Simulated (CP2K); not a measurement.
# PBE/DZVP-MOLOPT-SR-GTH (core potential) run of SnNH2F (SMILES [NH2][Sn][F])

What is the vertical singlet–triplet gap of SnNH2F at PBE/DZVP-MOLOPT-SR-GTH (core potential)? 

Program for the calculation: CP2K 2026.2.

1 further run of the same task is left out (set aside as unsound or not needed). Runs told in other sessions of the task aren't counted.

**1. Starting point**

SnNH2F: 5 atoms, total charge 0, spin state singlet. As SMILES, `[NH2][Sn][F]`. The shape is that of a PBE0-D4/def2-TZVP optimisation. This is one conformer, not always the lowest.

Bond lengths: N1–Sn2 2.003 Å, Sn2–F3 1.951 Å, N1–H4 1.008 Å, N1–H5 1.010 Å. Angles: N1–Sn2–F3 92.0°, Sn2–N1–H4 126.2°, Sn2–N1–H5 121.8°, H4–N1–H5 112.0°.

**2. The energy at PBE/DZVP-MOLOPT-SR-GTH (core potential)**

molecule.xyz reads:

```xyz
5

N     -0.302900     0.495500    -0.393300
Sn     0.338900    -0.053700     1.423200
F      0.966900    -1.775900     0.754300
H     -0.746800     1.369300    -0.629100
H     -0.206200    -0.108900    -1.196600
```

gas.inp reads:

```
&GLOBAL
 PROJECT_NAME gas
 RUN_TYPE ENERGY
 PRINT_LEVEL MEDIUM
&END GLOBAL

&FORCE_EVAL
 METHOD Quickstep
 &DFT
  BASIS_SET_FILE_NAME BASIS_MOLOPT
  POTENTIAL_FILE_NAME GTH_POTENTIALS
  CHARGE 0
  MULTIPLICITY 1
  &QS
   METHOD GPW
   EPS_DEFAULT 1.0E-10
  &END QS
  &MGRID
   CUTOFF 400
   REL_CUTOFF 50
   NGRIDS 4
  &END MGRID
  &POISSON
   PERIODIC NONE
   POISSON_SOLVER MULTIPOLE
  &END POISSON
  &SCF
   SCF_GUESS ATOMIC
   EPS_SCF 1.0E-06
   MAX_SCF 100
   ADDED_MOS 3
   &DIAGONALIZATION
    ALGORITHM STANDARD
   &END DIAGONALIZATION
   &MIXING
    METHOD BROYDEN_MIXING
    ALPHA 0.3
    NBUFFER 4
   &END MIXING
  &END SCF
  &XC
   &XC_FUNCTIONAL PBE
   &END XC_FUNCTIONAL
  &END XC
  &PRINT
   &MOMENTS
    PERIODIC F
    REFERENCE COM
    MAX_MOMENT 1
   &END MOMENTS
   &MO ON
    ENERGIES T
    OCCUPATION_NUMBERS T
    NDIGITS 6
    &EACH
     QS_SCF 0
    &END EACH
    ADD_LAST NUMERIC
   &END MO
   &HIRSHFELD OFF
   &END HIRSHFELD
  &END PRINT
 &END DFT
 &SUBSYS
  &CELL
   ABC [angstrom] 8.7 10.1 9.6
   PERIODIC NONE
  &END CELL
  &TOPOLOGY
   COORD_FILE_NAME molecule.xyz
   COORD_FILE_FORMAT XYZ
   &CENTER_COORDINATES
   &END CENTER_COORDINATES
  &END TOPOLOGY
  &KIND N
   BASIS_SET DZVP-MOLOPT-SR-GTH-q5
   POTENTIAL GTH-PBE-q5
  &END KIND
  &KIND Sn
   BASIS_SET DZVP-MOLOPT-SR-GTH-q4
   POTENTIAL GTH-PBE-q4
  &END KIND
  &KIND F
   BASIS_SET DZVP-MOLOPT-SR-GTH-q7
   POTENTIAL GTH-PBE-q7
  &END KIND
  &KIND H
   BASIS_SET DZVP-MOLOPT-SR-GTH-q1
   POTENTIAL GTH-PBE-q1
  &END KIND
 &END SUBSYS
&END FORCE_EVAL
```

Command:

```bash
OMP_NUM_THREADS=1 cp2k.psmp -i gas.inp -o gas.out
```

Output, shortened:

```text
CP2K| version string:                                       CP2K version 2026.2
[...]
 GLOBAL| Method name                                                        CP2K
[...]
 GLOBAL| Run type                                                         ENERGY
[...]
 DFT| Spin restricted Kohn-Sham (RKS) calculation                            RKS
 DFT| Multiplicity                                                             1
[...]
 DFT| Charge                                                                   0
[...]
 FUNCTIONAL| PBE:
 QS| Method:                                                                 GPW
[...]
 QS| Density cutoff [a.u.]:                                                200.0
[...]
 QS| Relative density cutoff [a.u.]:                                        25.0
[...]
                             - Atoms:                                          5
[...]
                             - Spherical basis functions:                     49
[...]
 Number of electrons:                                                         18
[...]
     1 NoMix/Diag. 0.30E+00    1.0     0.72201602       -38.4686814510 -3.85E+01
[...]
    21 Broy./Diag. 0.30E+00    1.1     0.00000089       -38.8736269071 -3.60E-06
  *** SCF run converged in    21 steps ***
[...]
  Overlap energy of the core charge distribution:               0.00000035670696
  Self energy of the core charge distribution:                -99.44435760940414
  Core Hamiltonian energy:                                     28.07118076257819
  Hartree energy:                                              41.42855610912562
  Exchange-correlation energy:                                 -8.92900652610070
  Total energy:                                               -38.87362690709406
[...]
                     Mulliken Population Analysis
 #  Atom  Element  Kind  Atomic population                           Net charge
       1     N        1          5.487258                             -0.487258
       2     Sn       2          3.213064                              0.786936
       3     F        3          7.541057                             -0.541057
       4     H        4          0.886557                              0.113443
       5     H        4          0.872063                              0.127937
 # Total charge                             18.000000                 -0.000000
[...]
  Dipole moment [Debye]
    X= -0.1147946E+01 Y=  0.2693581E+01 Z=  0.2689729E+00  Total=      2.9403240
 ENERGY| Total FORCE_EVAL ( QS ) energy [hartree]            -38.873626907094064
[...]
```

It took 23 s on 1 thread of Arm Neoverse V1, shared host; peak memory 1 GiB.

**3. The triplet at the same level**

calc.inp reads:

```
&GLOBAL
   PROJECT calc
   RUN_TYPE ENERGY
   PRINT_LEVEL MEDIUM
&END GLOBAL

&FORCE_EVAL
   METHOD Quickstep
   &DFT
      BASIS_SET_FILE_NAME BASIS_MOLOPT
      POTENTIAL_FILE_NAME GTH_POTENTIALS
      MULTIPLICITY 3
      UKS T
      &QS
         METHOD GPW
         EPS_DEFAULT 1.0E-10
      &END QS
      &MGRID
         CUTOFF 400
         REL_CUTOFF 50
         NGRIDS 4
      &END MGRID
      &POISSON
         PERIODIC NONE
         POISSON_SOLVER MULTIPOLE
      &END POISSON
      ! self-consistent field
      &SCF
         SCF_GUESS ATOMIC
         EPS_SCF 1.0E-05
         MAX_SCF 40
         &OT
            MINIMIZER DIIS
            PRECONDITIONER FULL_ALL
         &END OT
         &OUTER_SCF
            EPS_SCF 1.0E-05
            MAX_SCF 2
         &END OUTER_SCF
      &END SCF
      &XC
         &XC_FUNCTIONAL PBE
         &END XC_FUNCTIONAL
      &END XC
      ! extra output
      &PRINT
         &MOMENTS
            PERIODIC F
            REFERENCE COM
            MAX_MOMENT 1
         &END MOMENTS
         &MO_CUBES
            NLUMO 2
            NHOMO -1
            WRITE_CUBE F
         &END MO_CUBES
         &HIRSHFELD OFF
         &END HIRSHFELD
      &END PRINT
   &END DFT
   &SUBSYS
      ! box in angstrom
      &CELL
         ABC 8.7 10.1 9.6
         PERIODIC NONE
      &END CELL
      &COORD
         N     -0.302900     0.495500    -0.393300
         Sn     0.338900    -0.053700     1.423200
         F      0.966900    -1.775900     0.754300
         H     -0.746800     1.369300    -0.629100
         H     -0.206200    -0.108900    -1.196600
      &END COORD
      &TOPOLOGY
         &CENTER_COORDINATES
         &END CENTER_COORDINATES
      &END TOPOLOGY
      &KIND N
         BASIS_SET DZVP-MOLOPT-SR-GTH-q5
         POTENTIAL GTH-PBE-q5
      &END KIND
      &KIND Sn
         BASIS_SET DZVP-MOLOPT-SR-GTH-q4
         POTENTIAL GTH-PBE-q4
      &END KIND
      &KIND F
         BASIS_SET DZVP-MOLOPT-SR-GTH-q7
         POTENTIAL GTH-PBE-q7
      &END KIND
      &KIND H
         BASIS_SET DZVP-MOLOPT-SR-GTH-q1
         POTENTIAL GTH-PBE-q1
      &END KIND
   &END SUBSYS
&END FORCE_EVAL
```

Command:

```bash
OMP_NUM_THREADS=1 cp2k.psmp calc.inp > calc.out
```

Output, shortened:

```text
CP2K| version string:                                       CP2K version 2026.2
[...]
 GLOBAL| Method name                                                        CP2K
[...]
 GLOBAL| Run type                                                         ENERGY
[...]
 DFT| Spin unrestricted (spin-polarized) Kohn-Sham calculation               UKS
 DFT| Multiplicity                                                             3
[...]
 DFT| Charge                                                                   0
[...]
 FUNCTIONAL| PBE:
 QS| Method:                                                                 GPW
[...]
 QS| Density cutoff [a.u.]:                                                200.0
[...]
 QS| Relative density cutoff [a.u.]:                                        25.0
[...]
                             - Atoms:                                          5
[...]
                             - Spherical basis functions:                     49
[...]
 Number of electrons:                                                         10
[...]
     1 OT DIIS     0.15E+00    1.6     0.13005506       -36.8730786738 -3.69E+01
[...]
     4 OT DIIS     0.15E+00    1.7     0.00000903       -38.7489649936 -6.12E-08
  *** SCF run converged in     4 steps ***
[...]
  Overlap energy of the core charge distribution:               0.00000035670696
  Self energy of the core charge distribution:                -99.44435760940414
  Core Hamiltonian energy:                                     28.09551671014189
  Hartree energy:                                              41.52002558016284
  Exchange-correlation energy:                                 -8.92015003124833
  Total energy:                                               -38.74896499364077
[...]
  Dipole moment [Debye]
    X= -0.1554196E+01 Y=  0.2664387E+01 Z= -0.2665852E+00  Total=      3.0960541
[...]
 HOMO - LUMO gap [eV] :    0.168126
 ENERGY| Total FORCE_EVAL ( QS ) energy [hartree]            -38.748964993640769
[...]
```

Wall time 76 s (1 thread of Arm Neoverse V1, shared host); peak memory 0.87 GiB.

**4. Results**

At PBE/DZVP-MOLOPT-SR-GTH (core potential):

| quantity | value |
| --- | --- |
| singlet: total energy | -38.87363 Eh |
| singlet: dipole moment | 2.94 D |
| singlet: HOMO energy | -6.25 eV |
| singlet: LUMO energy | -2.55 eV |
| singlet: HOMO–LUMO gap | 3.71 eV |
| triplet: total energy | -38.74896 Eh |
| triplet: dipole moment | 3.10 D |
| triplet: HOMO energy (highest over α and β) | -3.31 eV |
| triplet: ⟨S²⟩ | 2.004 |
| vertical energy of the triplet above the singlet | 3.392 eV |

In words: At this shape the triplet lies 3.39 eV (327 kJ/mol) above the singlet.
